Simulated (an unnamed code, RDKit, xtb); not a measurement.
**C3H11FSi3: which of the isomers drawn lies lowest?**

Which of a sample of isomers of C3H11FSi3 is the most stable in the gas at 298.15 K, and what are its properties? The sample is small against all isomers, and the most stable one of this formula need not be in it.

The funnel: GFN2-xTB relaxations, single points with a density functional, relaxations at PBE-D3(BJ)/def2-SVP, harmonic vibrations (at GFN2-xTB), and a last energy at a higher level. All values are calculated.

### Step 1. Candidates

Isomers were taken from a list of plausible structures; this is a sample, not all of them. That gives 14 candidates.

```
label                            SMILES     spin
 c019        C[Si@@]1(F)CC[SiH2][SiH2]1  singlet
 c142         C[Si@@H]1[SiH2]CC[Si@H]1F  singlet
 c259         FC/C=C\[SiH2][SiH2][SiH3]  singlet
 c364   F[C@H]([SiH3])[SiH2]/C=C/[SiH3]  singlet
 c374     C[Si@@H]1C[SiH2][C@H]1[SiH2]F  singlet
 c444  C[SiH2][C@@H]1C[Si@@H](F)[SiH2]1  singlet
 c493         F[SiH2]C[SiH2]/C=C\[SiH3]  singlet
 c697         FC[SiH2][SiH2]/C=C/[SiH3]  singlet
 c701     F[C@@H]1[SiH2]CC[SiH2][SiH2]1  singlet
 c752      C=C(C)[Si@@H](F)[SiH2][SiH3]  singlet
 c760      C=C(F)[Si@@H](C)[SiH2][SiH3]  singlet
 c833          FC1[SiH2]C[SiH2]C[SiH2]1  singlet
 c840         CC[Si@@H]1C[SiH2][Si@H]1F  singlet
 c859      C=C(F)[Si@@H]([SiH3])C[SiH3]  singlet
```

Candidates are built by distance geometry, with a force field where one applies, in up to four conformers (letters a to d).

### Step 2. Cheap relaxation of all starts

All 44 starts are relaxed the same way. One of them, c142a (taken from a list of plausible isomers, embedded by distance geometry and MMFF94), in full:

Input file start.xyz:

```xyz
18
c142a
C     -0.856234    -3.718606    -1.167582
C      2.132011    -0.700273    -1.899407
C      1.374910     0.303473    -0.978903
F     -1.110835     0.590197     0.331283
Si    -0.871424    -1.979503    -1.735190
Si     0.961748    -1.543360    -3.149062
Si    -0.094033    -0.524270    -0.080390
H      0.069795    -4.016947    -0.742769
H     -1.632905    -3.880083    -0.409887
H     -1.050481    -4.398832    -2.045886
H     -2.168566    -1.529001    -2.394642
H      0.551079    -0.612711    -4.230446
H      1.526847    -2.797564    -3.664389
H      2.647881    -1.434369    -1.341996
H      2.914807    -0.104025    -2.449964
H      2.122235     0.666153    -0.223673
H      0.967860     1.162963    -1.522777
H      0.414585    -1.322671     1.052297
```

The run is started by

```
$ xtb start.xyz --gfn 2 --opt
```

The log of the run (excerpt; [...] marks lines left out):

```text
* xtb version 6.7.1
[...]
          :  # basis functions                  57          :
[...]
          :  # electrons                        42          :
[...]
          :  Hamiltonian                  GFN2-xTB          :
[...]
          :  net charge                          0          :
          :  unpaired electrons                  0          :
[...]
   *** convergence criteria satisfied after 14 iterations ***
[...]
   *** GEOMETRY OPTIMIZATION CONVERGED AFTER 12 ITERATIONS ***
[...]
   *** convergence criteria satisfied after 3 iterations ***
[...]
         ::                     SUMMARY                     ::
         :::::::::::::::::::::::::::::::::::::::::::::::::::::
         :: total energy             -21.975668193347 Eh    ::
         :: gradient norm              0.000474825496 Eh/a0 ::
         :: HOMO-LUMO gap              3.579812031822 eV    ::
         ::.................................................::
         :: SCC energy               -22.197030837404 Eh    ::
         :: -> isotropic ES            0.046583905462 Eh    ::
         :: -> anisotropic ES          0.000203181111 Eh    ::
         :: -> anisotropic XC          0.005937564163 Eh    ::
         :: -> dispersion             -0.014515902524 Eh    ::
         :: repulsion energy           0.221362644057 Eh    ::
         :: add. restraining           0.000000000000 Eh    ::
         :: total charge              -0.000000000000 e     ::
         :::::::::::::::::::::::::::::::::::::::::::::::::::::
[...]
        21        2.0000           -0.3466050              -9.4316 (HOMO)
        22                         -0.2150493              -5.8518 (LUMO)
[...]
     #   Z          covCN         q      C6AA      α(0)
     1   6          3.648    -0.208    25.008     7.185
     2   6          3.706    -0.167    23.906     6.989
     3   6          3.706    -0.167    23.903     6.989
     4   9          0.705    -0.303    12.365     4.152
     5  14          3.661     0.310   102.256    19.382
     6  14          3.655     0.365   100.866    19.253
     7  14          3.452     0.465   103.822    19.849
     8   1          0.925     0.018     2.764     2.600
     9   1          0.925     0.024     2.668     2.554
    10   1          0.925     0.019     2.747     2.592
    11   1          0.914    -0.096     5.431     3.645
    12   1          0.916    -0.106     5.763     3.755
    13   1          0.917    -0.109     5.883     3.794
    14   1          0.924    -0.001     3.080     2.744
[...]
     #   Z sym  total        # sym  WBO       # sym  WBO       # sym  WBO
 ---------------------------------------------------------------------------
     1   6      3.972 --    10      0.993     8      0.991     9      0.989
                             5      0.905
     2   6      3.972 --     3      1.034    14      0.987    15      0.984
                             6      0.888
     3   6      3.975 --     2      1.034    17      0.983    16      0.982
                             7      0.886
     4   9      1.151 --     7      1.069
     5  14      3.660 --     1      0.905    11      0.883     6      0.842
                             7      0.816
     6  14      3.633 --    12      0.891     2      0.888    13      0.885
                             5      0.842
     7  14      3.773 --     4      1.069     3      0.886    18      0.878
                             5      0.816
[...]
molecular dipole:
                 x           y           z       tot (Debye)
 q only:       -0.115      -0.777      -0.406
   full:        0.287      -0.724      -0.189       2.037
molecular quadrupole (traceless):
[...]
          | TOTAL ENERGY              -21.975668193347 Eh   |
          | GRADIENT NORM               0.000474825496 Eh/α |
          | HOMO-LUMO GAP               3.579812031822 eV   |
           -------------------------------------------------
[...]
```

### Step 3. What the search left

44 of the 44 relaxations converged; 2 ended on a minimum already found. 42 distinct structures remain, the lowest 22 here:

```
label  start                      SMILES after     spin  energy (kcal/mol)
c142a  drawn         C[Si@@H]1[SiH2]CC[Si@H]1F  singlet                0.0
c374c  drawn     C[Si@@H]1C[SiH2][C@H]1[SiH2]F  singlet                1.2
c374d  drawn     C[Si@@H]1C[SiH2][C@H]1[SiH2]F  singlet                1.8
c374b  drawn     C[Si@@H]1C[SiH2][C@H]1[SiH2]F  singlet                1.8
c374a  drawn     C[Si@@H]1C[SiH2][C@H]1[SiH2]F  singlet                1.8
c019a  drawn        C[Si@@]1(F)CC[SiH2][SiH2]1  singlet                1.9
c019b  drawn        C[Si@@]1(F)CC[SiH2][SiH2]1  singlet                1.9
c493c  drawn         F[SiH2]C[SiH2]/C=C\[SiH3]  singlet                6.2
c493b  drawn         F[SiH2]C[SiH2]/C=C\[SiH3]  singlet                6.4
c493d  drawn         F[SiH2]C[SiH2]/C=C\[SiH3]  singlet                6.5
c493a  drawn         F[SiH2]C[SiH2]/C=C\[SiH3]  singlet                7.0
c444b  drawn  C[SiH2][C@@H]1C[Si@@H](F)[SiH2]1  singlet                7.1
c444d  drawn  C[SiH2][C@@H]1C[Si@@H](F)[SiH2]1  singlet                7.2
c444a  drawn  C[SiH2][C@@H]1C[Si@@H](F)[SiH2]1  singlet                7.8
c752c  drawn      C=C(C)[Si@@H](F)[SiH2][SiH3]  singlet               11.2
c840b  drawn         CC[Si@@H]1C[SiH2][Si@H]1F  singlet               11.2
c752b  drawn      C=C(C)[Si@@H](F)[SiH2][SiH3]  singlet               11.6
c840c  drawn         CC[Si@@H]1C[SiH2][Si@H]1F  singlet               11.7
c840a  drawn         CC[Si@@H]1C[SiH2][Si@H]1F  singlet               11.7
c752a  drawn      C=C(C)[Si@@H](F)[SiH2][SiH3]  singlet               11.9
c833a  drawn          FC1[SiH2]C[SiH2]C[SiH2]1  singlet               31.5
c833b  drawn          FC1[SiH2]C[SiH2]C[SiH2]1  singlet               33.0
```

### Step 4. Screening with a density functional

A choice of the minima (the low ones first, few conformers of a pattern, up to a cap) and the lowest that fell apart get a single point at r2SCAN-D4/def2-SVP on the tight-binding geometry, and one at HF/STO-3G for comparison. The lowest singlets are also tried as triplets at the same geometry (label ending in t). Within 30 kcal/mol but not screened, among others: c374b, c374a, c493d, c493a, c444a, c840a, c752a. The first, c142a:

Input file input.yaml:

```yaml
basis:
  gaussian:
    orbitals: def2-SVP
crystal:
  periodic: [false, false, false]
  atoms:
    - {symbol: C, position_ang: [-0.933025, -3.803531, -1.199259]}
    - {symbol: C, position_ang: [2.123754, -0.667289, -1.939417]}
    - {symbol: C, position_ang: [1.394654, 0.268108, -0.969000]}
    - {symbol: F, position_ang: [-1.090139, 0.612683, 0.326510]}
    - {symbol: Si, position_ang: [-0.824628, -1.973590, -1.724938]}
    - {symbol: Si, position_ang: [0.946621, -1.533833, -3.184518]}
    - {symbol: Si, position_ang: [-0.046316, -0.579503, -0.037362]}
    - {symbol: H, position_ang: [0.009789, -4.155016, -0.789821]}
    - {symbol: H, position_ang: [-1.698157, -3.961801, -0.444609]}
    - {symbol: H, position_ang: [-1.176650, -4.436690, -2.047339]}
    - {symbol: H, position_ang: [-2.166928, -1.628106, -2.235143]}
    - {symbol: H, position_ang: [0.664555, -0.597728, -4.282313]}
    - {symbol: H, position_ang: [1.683783, -2.650249, -3.793395]}
    - {symbol: H, position_ang: [2.652593, -1.429633, -1.360626]}
    - {symbol: H, position_ang: [2.894969, -0.106609, -2.471486]}
    - {symbol: H, position_ang: [2.117262, 0.695721, -0.269771]}
    - {symbol: H, position_ang: [0.987597, 1.112777, -1.532379]}
    - {symbol: H, position_ang: [0.359546, -1.005138, 1.301483]}
hamiltonian:
  xc: r2scan
  dispersion: d4
scf:
  lower_state_search: off
```

The run is started by

```
$ dft run input.yaml --threads 4 --pin off --max-ram 7830MiB --events-out events.jsonl --progress --plain --runs-dir runs
```

The log of the run (excerpt; [...] marks lines left out):

```text
Warning: RAYON_NUM_THREADS=4 ignored (pool sized by the plan → 4); use --threads N
Functional definition: r2SCAN
  name "r2SCAN"
[...]
1848 factors; their error is unknown
[...]
mean field -29624.83016573 eV, -1088.6924281594 hartree, gradient 6.3e-6 eV, S^2 0.000000; 0 other end points of the search recorded, 0 dependent functions left out
reference -29624.83017900 eV, -1088.6924286470 hartree; 40, 40 occupied and 125, 125 virtual orbitals, 1848 factors
Total energy: -29624.96649147 eV, -1088.6974380380 hartree
Checks for a lower state left out: stability, starts, cluster_reference, orbital_swaps, neighbouring_geometries, increment
```

Wall time 2.7 s (4 threads of Arm Neoverse V1, shared host); peak memory 0.24 GiB.

Relative energies in kcal/mol, each column from its lowest structure that stays in one piece:

```
 label                            SMILES     spin  GFN2-xTB  HF/STO-3G  r2SCAN-D4/def2-SVP
 c019a        C[Si@@]1(F)CC[SiH2][SiH2]1  singlet       1.9        0.2                 0.0
 c374c     C[Si@@H]1C[SiH2][C@H]1[SiH2]F  singlet       1.2       17.4                 0.4
 c019b        C[Si@@]1(F)CC[SiH2][SiH2]1  singlet       1.9        0.0                 0.5
 c374d     C[Si@@H]1C[SiH2][C@H]1[SiH2]F  singlet       1.8       17.4                 0.6
 c142a         C[Si@@H]1[SiH2]CC[Si@H]1F  singlet       0.0        5.1                 6.2
 c840b         CC[Si@@H]1C[SiH2][Si@H]1F  singlet      11.2       29.2                21.0
 c840c         CC[Si@@H]1C[SiH2][Si@H]1F  singlet      11.7       29.4                21.1
 c444b  C[SiH2][C@@H]1C[Si@@H](F)[SiH2]1  singlet       7.1       33.3                22.6
 c444d  C[SiH2][C@@H]1C[Si@@H](F)[SiH2]1  singlet       7.2       33.2                23.0
 c493c         F[SiH2]C[SiH2]/C=C\[SiH3]  singlet       6.2       57.4                32.8
 c493b         F[SiH2]C[SiH2]/C=C\[SiH3]  singlet       6.4       57.0                33.4
 c752c      C=C(C)[Si@@H](F)[SiH2][SiH3]  singlet      11.2       56.9                35.6
 c752b      C=C(C)[Si@@H](F)[SiH2][SiH3]  singlet      11.6       57.1                35.8
c019at        C[Si@@]1(F)CC[SiH2][SiH2]1  triplet         –          –               111.4
c374ct     C[Si@@H]1C[SiH2][C@H]1[SiH2]F  triplet         –          –               139.4
```

Measured from c019a, GFN2-xTB misplaces c493b by 29 kcal/mol against r2SCAN-D4/def2-SVP, so minima dropped on its energies alone could hide the lowest isomer.

### Step 5. Refinement at PBE-D3(BJ)/def2-SVP

3 candidates are relaxed at PBE-D3(BJ)/def2-SVP (chosen among the lowest in one piece, one conformer a pattern). The first, c019a:

Input file input.yaml:

```yaml
crystal:
  periodic: [false, false, false]
  atoms:
    - {symbol: C, position_ang: [0.578767, 1.624726, -0.855062]}
    - {symbol: C, position_ang: [2.192032, -1.078954, -0.785886]}
    - {symbol: C, position_ang: [2.108274, -2.604997, -0.916231]}
    - {symbol: F, position_ang: [0.746868, -0.120626, -3.027809]}
    - {symbol: Si, position_ang: [0.605176, -0.193658, -1.400268]}
    - {symbol: Si, position_ang: [0.533286, -3.357272, -0.119143]}
    - {symbol: Si, position_ang: [-1.006595, -1.750185, -0.798743]}
    - {symbol: H, position_ang: [-0.289647, 2.134730, -1.261429]}
    - {symbol: H, position_ang: [1.462216, 2.156941, -1.198480]}
    - {symbol: H, position_ang: [0.536450, 1.712011, 0.225644]}
    - {symbol: H, position_ang: [2.368516, -0.825810, 0.262328]}
    - {symbol: H, position_ang: [3.064610, -0.720002, -1.337339]}
    - {symbol: H, position_ang: [3.007338, -3.054370, -0.489814]}
    - {symbol: H, position_ang: [2.115115, -2.862517, -1.978812]}
    - {symbol: H, position_ang: [0.402185, -4.742678, -0.588028]}
    - {symbol: H, position_ang: [0.740960, -3.445624, 1.335292]}
    - {symbol: H, position_ang: [-1.905081, -2.164625, -1.883475]}
    - {symbol: H, position_ang: [-1.917001, -1.274112, 0.252720]}
basis:
  gaussian:
    orbitals: def2-SVP
magnetization:
  spin_polarized: false
  initial_magnetization: 0
hamiltonian:
  xc: {name: PBE}
  dispersion: d3bj
scf:
  lower_state_search: "off"
relax:
  f_tol: 0.006
```

The run is started by

```
$ dft run input.yaml --threads 4 --pin off --max-ram 7830MiB --events-out events.jsonl --progress --plain --runs-dir runs
```

The log of the run (excerpt; [...] marks lines left out):

```text
Warning: RAYON_NUM_THREADS=4 ignored (pool sized by the plan → 4); use --threads N
[...]
Functional definition: PBE
  name "PBE"
[...]
1848 factors; their error is unknown
[...]
mean field -29610.66869865 eV, -1088.1720038432 hartree, gradient 8.4e-6 eV, S^2 0.000000; 0 other end points of the search recorded, 0 dependent functions left out
[...]
reference -29610.66874391 eV, -1088.1720055064 hartree; 40, 40 occupied and 125, 125 virtual orbitals, 1848 factors
relax step   1: F+E_penalty+E_count = -29611.19640402 eV  Δ(F+E_penalty+E_count) = +0.000e0 eV  max|allowed force component| = 1.076e0 eV/Å  Δτ_max = 0.0000 Å  (19 SCF iters, accepted)
[...]
relax step   7: F+E_penalty+E_count = -29611.43329060 eV  Δ(F+E_penalty+E_count) = -4.134e-4 eV  max|allowed force component| = 2.251e-2 eV/Å  Δτ_max = 0.0115 Å  (21 SCF iters, accepted)
[...]
Atom 9 at     0.449518     1.655979     0.228641 Å, force     0.000058     0.000111     0.000253 eV/Å
Atom 10 at     2.307383    -0.831451     0.330806 Å, force    -0.000407    -0.000496    -0.000570 eV/Å
Atom 11 at     3.125115    -0.639808    -1.237080 Å, force    -0.000136    -0.000753     0.000158 eV/Å
Atom 12 at     3.051220    -3.119903    -0.563110 Å, force    -0.001112    -0.000083     0.001863 eV/Å
Atom 13 at     2.111205    -2.841030    -2.046773 Å, force    -0.000817     0.000603    -0.000750 eV/Å
Atom 14 at     0.301837    -4.748254    -0.622357 Å, force     0.000508     0.001018    -0.001125 eV/Å
Atom 15 at     0.735500    -3.358303     1.345981 Å, force    -0.001340    -0.000787    -0.001593 eV/Å
Atom 16 at    -1.915177    -2.121837    -1.902786 Å, force    -0.000008     0.001191     0.000441 eV/Å
Atom 17 at    -1.873242    -1.231929     0.389802 Å, force    -0.000058    -0.000684     0.001548 eV/Å
Dipole moment:     0.192790     0.173457     0.255875 e Å
Checks for a lower state left out: stability, starts, cluster_reference, orbital_swaps, neighbouring_geometries, increment
```

Run time: 15 s. Hardware: 4 threads of Arm Neoverse V1, shared host; peak memory 0.23 GiB.

Energy change by step (eV): 0.0000, -0.2155, -0.2316, -0.2341, -0.2344, -0.2365, -0.2369, -0.2370.

After the run. Some bond lengths: C2–C3 1.545 Å, C1–Si5 1.877 Å, C2–Si5 1.901 Å, F4–Si5 1.658 Å, C3–Si6 1.920 Å, Si5–Si7 2.366 Å, Si6–Si7 2.362 Å, C1–H8 1.108 Å, C1–H9 1.110 Å, C1–H10 1.109 Å, C2–H11 1.114 Å, C2–H12 1.113 Å, C3–H13 1.111 Å, C3–H14 1.112 Å, Si6–H15 1.506 Å, Si6–H16 1.510 Å. Some angles: C2–C3–Si6 111.2°, C3–C2–Si5 111.8°, C1–Si5–C2 113.1°, C1–Si5–F4 108.3°, C1–Si5–Si7 119.0°, C2–Si5–F4 106.8°, C2–Si5–Si7 101.2°, F4–Si5–Si7 107.7°, C3–Si6–Si7 100.6°, Si5–Si7–Si6 91.6°.

### Step 6. The relaxed candidates

```
label     spin  r2SCAN-D4/def2-SVP (kcal/mol)  PBE-D3(BJ)/def2-SVP, relaxed (kcal/mol)  time
c019a  singlet                            0.0                                      0.0  15 s
c374c  singlet                            0.4                                      3.3  29 s
c142a  singlet                            6.2                                      4.4  28 s
```

c019a: Some bond lengths: C2–C3 1.545 Å, C1–Si5 1.877 Å, C2–Si5 1.901 Å, F4–Si5 1.658 Å, C3–Si6 1.920 Å, Si5–Si7 2.366 Å, Si6–Si7 2.362 Å, C1–H8 1.108 Å, C1–H9 1.110 Å, C1–H10 1.109 Å, C2–H11 1.114 Å, C2–H12 1.113 Å, C3–H13 1.111 Å, C3–H14 1.112 Å, Si6–H15 1.506 Å, Si6–H16 1.510 Å. Some angles: C2–C3–Si6 111.2°, C3–C2–Si5 111.8°, C1–Si5–C2 113.1°, C1–Si5–F4 108.3°, C1–Si5–Si7 119.0°, C2–Si5–F4 106.8°, C2–Si5–Si7 101.2°, F4–Si5–Si7 107.7°, C3–Si6–Si7 100.6°, Si5–Si7–Si6 91.6°.

c374c: Some bond lengths: C1–Si5 1.885 Å, C2–Si5 1.912 Å, C3–Si5 1.930 Å, C2–Si6 1.907 Å, C3–Si6 1.923 Å, C3–Si7 1.859 Å, F4–Si7 1.654 Å, C1–H8 1.109 Å, C1–H9 1.109 Å, C1–H10 1.109 Å, Si5–H11 1.509 Å, C2–H12 1.110 Å, C2–H13 1.106 Å, Si6–H14 1.507 Å, Si6–H15 1.507 Å, C3–H16 1.110 Å. Some angles: C1–Si5–C2 113.4°, C1–Si5–C3 112.0°, C2–Si5–C3 90.8°, Si5–C2–Si6 87.5°, Si5–C3–Si6 86.5°, Si5–C3–Si7 113.0°, Si6–C3–Si7 113.1°, C2–Si6–C3 91.2°, C3–Si7–F4 105.9°, C1–Si5–H11 110.2°.

c142a: Some bond lengths: C2–C3 1.546 Å, C1–Si5 1.900 Å, C2–Si6 1.924 Å, Si5–Si6 2.366 Å, C3–Si7 1.903 Å, F4–Si7 1.651 Å, Si5–Si7 2.363 Å, C1–H8 1.108 Å, C1–H9 1.108 Å, C1–H10 1.108 Å, Si5–H11 1.507 Å, Si6–H12 1.509 Å, Si6–H13 1.508 Å, C2–H14 1.113 Å, C2–H15 1.111 Å, C3–H16 1.111 Å. Some angles: C2–C3–Si7 110.2°, C3–C2–Si6 111.6°, C1–Si5–Si6 115.5°, C1–Si5–Si7 114.9°, Si6–Si5–Si7 90.6°, C2–Si6–Si5 101.4°, C3–Si7–F4 110.1°, C3–Si7–Si5 102.1°, F4–Si7–Si5 116.1°, C2–C3–H16 111.7°.

### Step 7. Harmonic analysis of the finalists

The lowest few in one piece go on as finalists. In this search the thermal terms come from GFN2-xTB at its own nearest minimum. The first, c019a:

Input file start.xyz:

```xyz
18
c019a
C      0.552976     1.594462    -0.874186
C      2.223122    -1.076163    -0.753157
C      2.150197    -2.605521    -0.960505
F      0.769854    -0.238042    -3.070225
Si     0.672043    -0.199279    -1.415408
Si     0.570887    -3.342582    -0.154460
Si    -1.025897    -1.711237    -0.759792
H     -0.326173     2.091942    -1.329755
H      1.463099     2.155936    -1.170171
H      0.449518     1.655979     0.228641
H      2.307383    -0.831451     0.330806
H      3.125115    -0.639808    -1.237080
H      3.051220    -3.119903    -0.563110
H      2.111205    -2.841030    -2.046773
H      0.301837    -4.748254    -0.622357
H      0.735500    -3.358303     1.345981
H     -1.915177    -2.121837    -1.902786
H     -1.873242    -1.231929     0.389802
```

The run is started by

```
$ xtb start.xyz --gfn 2 --ohess tight
```

The log of the run (excerpt; [...] marks lines left out):

```text
* xtb version 6.7.1
[...]
          :  # basis functions                  57          :
[...]
          :  # electrons                        42          :
[...]
          :  Hamiltonian                  GFN2-xTB          :
[...]
          :  net charge                          0          :
          :  unpaired electrons                  0          :
[...]
   *** convergence criteria satisfied after 15 iterations ***
[...]
   *** GEOMETRY OPTIMIZATION CONVERGED AFTER 11 ITERATIONS ***
[...]
   *** convergence criteria satisfied after 3 iterations ***
[...]
         ::                     SUMMARY                     ::
         :::::::::::::::::::::::::::::::::::::::::::::::::::::
         :: total energy             -21.972663313578 Eh    ::
         :: gradient norm              0.000292994233 Eh/a0 ::
         :: HOMO-LUMO gap              3.656176285855 eV    ::
         ::.................................................::
         :: SCC energy               -22.194465254352 Eh    ::
         :: -> isotropic ES            0.045121786188 Eh    ::
         :: -> anisotropic ES          0.001899858010 Eh    ::
         :: -> anisotropic XC          0.007377602566 Eh    ::
         :: -> dispersion             -0.014683809290 Eh    ::
         :: repulsion energy           0.221801940773 Eh    ::
         :: add. restraining           0.000000000000 Eh    ::
         :: total charge              -0.000000000000 e     ::
         :::::::::::::::::::::::::::::::::::::::::::::::::::::
[...]
        21        2.0000           -0.3472424              -9.4489 (HOMO)
        22                         -0.2128803              -5.7928 (LUMO)
[...]
molecular dipole:
                 x           y           z       tot (Debye)
 q only:       -0.680      -0.235       0.686
   full:       -0.077       0.101       0.644       1.669
molecular quadrupole (traceless):
[...]
          | TOTAL ENERGY              -21.972663313596 Eh   |
          | TOTAL ENTHALPY            -21.832910169985 Eh   |
          | TOTAL FREE ENERGY         -21.881788464719 Eh   |
          | GRADIENT NORM               0.000292840638 Eh/α |
[...]
```

(Part 1 of 2 ends here.)
